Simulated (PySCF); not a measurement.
**One shape, several levels: Si2H3Cl3 (Si(SiH3)Cl3)**

Wanted: a comparison of 6 runs (HF/3-21G, HF/def2-SVP, PBE0/STO-3G, B3LYP/6-31G*, PBE/6-311+G**, r2SCAN/cc-pVTZ) of Si2H3Cl3 (Si(SiH3)Cl3). 

Program for the calculation: PySCF 2.14.0.

## (1) Starting point

Si2H3Cl3 has 8 atoms, charge 0, and is taken as a singlet. SMILES: `[SiH3][Si](Cl)(Cl)Cl`. The shape is that of a GFN2-xTB optimisation.

Bond lengths: Si1–Si2 2.326 Å, Si1–Cl6 2.034 Å, Si1–Cl7 2.034 Å, Si1–Cl8 2.034 Å, Si2–H3 1.463 Å, Si2–H4 1.464 Å, Si2–H5 1.464 Å. Some angles: Si2–Si1–Cl6 112.4°, Si2–Si1–Cl7 112.5°, Si2–Si1–Cl8 112.4°, Cl6–Si1–Cl7 106.3°, Cl6–Si1–Cl8 106.4°, Cl7–Si1–Cl8 106.3°, Si1–Si2–H3 110.5°, Si1–Si2–H4 110.4°, Si1–Si2–H5 110.5°, H3–Si2–H4 108.5°.

## (2) Energy and gradient at HF/3-21G (run 1)

input.xyz reads:

```xyz
8

Si    -0.003110     0.006360    -1.063880
Si     0.003600    -0.006860     1.262420
H      0.796470     1.109420     1.779190
H      0.578930    -1.255700     1.764740
H     -1.360210     0.116230     1.779360
Cl     1.875020    -0.008780    -1.845590
Cl    -0.928390     1.647640    -1.830780
Cl    -0.962320    -1.608310    -1.845450
```

calc.py reads:

```python
import pyscf.grad
from pyscf import gto, scf

mol = gto.M(
    atom='input.xyz',
    verbose=3,
    max_memory=1860,
    basis='3-21g',
)

myscf = scf.RHF(mol)
myscf.conv_tol = 1e-10
myscf.kernel()
if not myscf.converged:
    myscf = myscf.newton().run(myscf.mo_coeff, myscf.mo_occ)

e_final = myscf.e_tot
print('E(%s) = %.9f' % ('HF', e_final))
grad = myscf.Gradients().kernel()
dip = myscf.dip_moment()
pop, q = myscf.mulliken_pop()
```

Launch:

```sh
$ OMP_NUM_THREADS=1 python calc.py
```

What it wrote:

```text
converged SCF energy = -1948.52644315523
[... 9 lines left out ...]
Dipole moment(X, Y, Z, Debye):  0.00981, -0.01769,  3.64521
[... 80 lines left out ...]
charge of    7Cl =     -0.36133
```

Run time: 7.5 s. Hardware: 1 thread of Intel Xeon at 2.70GHz, shared host; peak memory 0.14 GiB.

## (3) Energy and forces at HF/def2-SVP (run 2)

job.py reads:

```python
from pyscf import gto, scf

mol = gto.M(
    atom='''
Si  -0.003110   0.006360  -1.063880
Si   0.003600  -0.006860   1.262420
H    0.796470   1.109420   1.779190
H    0.578930  -1.255700   1.764740
H   -1.360210   0.116230   1.779360
Cl   1.875020  -0.008780  -1.845590
Cl  -0.928390   1.647640  -1.830780
Cl  -0.962320  -1.608310  -1.845450
''',
    verbose=3,
    charge=0,
    max_memory=1860,
    basis='def2-svp',
)

mf = scf.RHF(mol)
mf.conv_tol = 1e-10
mf.kernel()
if not mf.converged:
    mf = mf.newton().run(mf.mo_coeff, mf.mo_occ)

e_tot = mf.e_tot
print('Final energy', e_tot)
grad = mf.nuc_grad_method().kernel()
dip = mf.dip_moment()
pop, q = mf.mulliken_pop()
```

Launch:

```sh
$ OMP_NUM_THREADS=1 python job.py
```

What it wrote:

```text
converged SCF energy = -1957.64337691278
Final energy -1957.643376912778
[... 8 lines left out ...]
Dipole moment(X, Y, Z, Debye):  0.00471, -0.00866,  1.86484
[... 114 lines left out ...]
charge of    7Cl =     -0.30979
```

Run time: 11 s. Hardware: 1 thread of Intel Xeon at 2.70GHz, shared host; peak memory 0.23 GiB.

Runs 3 to 5 aren't shown in full; the table further down has their settings and results.

## (4) Energy and forces at r2SCAN/cc-pVTZ (run 6)

input.py reads:

```python
import pyscf.grad
from pyscf import gto, dft

mol = gto.M(
    atom='''
Si    -0.003110     0.006360    -1.063880
Si     0.003600    -0.006860     1.262420
H      0.796470     1.109420     1.779190
H      0.578930    -1.255700     1.764740
H     -1.360210     0.116230     1.779360
Cl     1.875020    -0.008780    -1.845590
Cl    -0.928390     1.647640    -1.830780
Cl    -0.962320    -1.608310    -1.845450
''',
    max_memory=1860,
    verbose=3,
    basis='cc-pvtz',
    charge=0,
)

myscf = dft.RKS(mol)
myscf.xc = 'r2scan'
myscf.grids.level = 5
myscf.conv_tol = 1e-10
myscf.kernel()
if not myscf.converged:
    myscf = myscf.newton().run(myscf.mo_coeff, myscf.mo_occ)

etot = myscf.e_tot
print(f'total energy: {etot:.8f} hartree')
grad = myscf.Gradients().kernel()
dip = myscf.dip_moment()
pop, q = myscf.mulliken_pop()
```

Launch:

```sh
$ OMP_NUM_THREADS=1 python input.py
```

What it wrote:

```text
converged SCF energy = -1961.48585774921
total energy: -1961.48585775 hartree
[... 8 lines left out ...]
Dipole moment(X, Y, Z, Debye):  0.00401, -0.00783,  1.58421
[... 221 lines left out ...]
charge of    7Cl =     -0.17853
```

Run time: 6.8 min. Hardware: 1 thread of Intel Xeon at 2.70GHz, shared host; peak memory 1.7 GiB.

## (5) All runs side by side

```tsv
run	level	integration grid	Cartesian functions	energy (Eh)	dipole moment (D)	HOMO energy (eV)	LUMO energy (eV)	wall time
1	HF/3-21G	–	no	-1948.526443	3.65	-11.96	2.37	7.5 s
2	HF/def2-SVP	–	no	-1957.643377	1.86	-11.57	3.04	11 s
3	PBE0/STO-3G	5	no	-1939.172521	3.68	-7.06	2.11	16 s
4	B3LYP/6-31G* (Cartesian functions)	5	yes	-1961.525282	2.04	-8.59	-0.63	57 s
5	PBE/6-311+G**	5	no	-1960.711683	1.91	-7.72	-1.57	1.7 min
6	r2SCAN/cc-pVTZ	5	no	-1961.485858	1.58	-7.86	-1.22	6.8 min
```

## (6) Outcome

| quantity | value |
| --- | --- |
| run 6: total energy | -1961.48586 Eh |
| run 6: dipole moment | 1.58 D |
| run 6: HOMO energy | -7.86 eV |
| run 6: LUMO energy | -1.22 eV |
| run 6: HOMO–LUMO gap | 6.64 eV |
| run 6: largest force on an atom | 0.537 eV/Å |

What this shows: The dipole moment (its size) runs from 1.58 D (r2SCAN/cc-pVTZ) to 3.68 D (PBE0/STO-3G). The two ends differ in method and basis. The HOMO–LUMO gap runs from 6.14 eV (PBE/6-311+G**) to 14.61 eV (HF/def2-SVP). Totals of different functionals can't be ranked against each other. In run 3 the basis is minimal, so the values are rough. All runs together took 10 min, the longest 6.8 min.
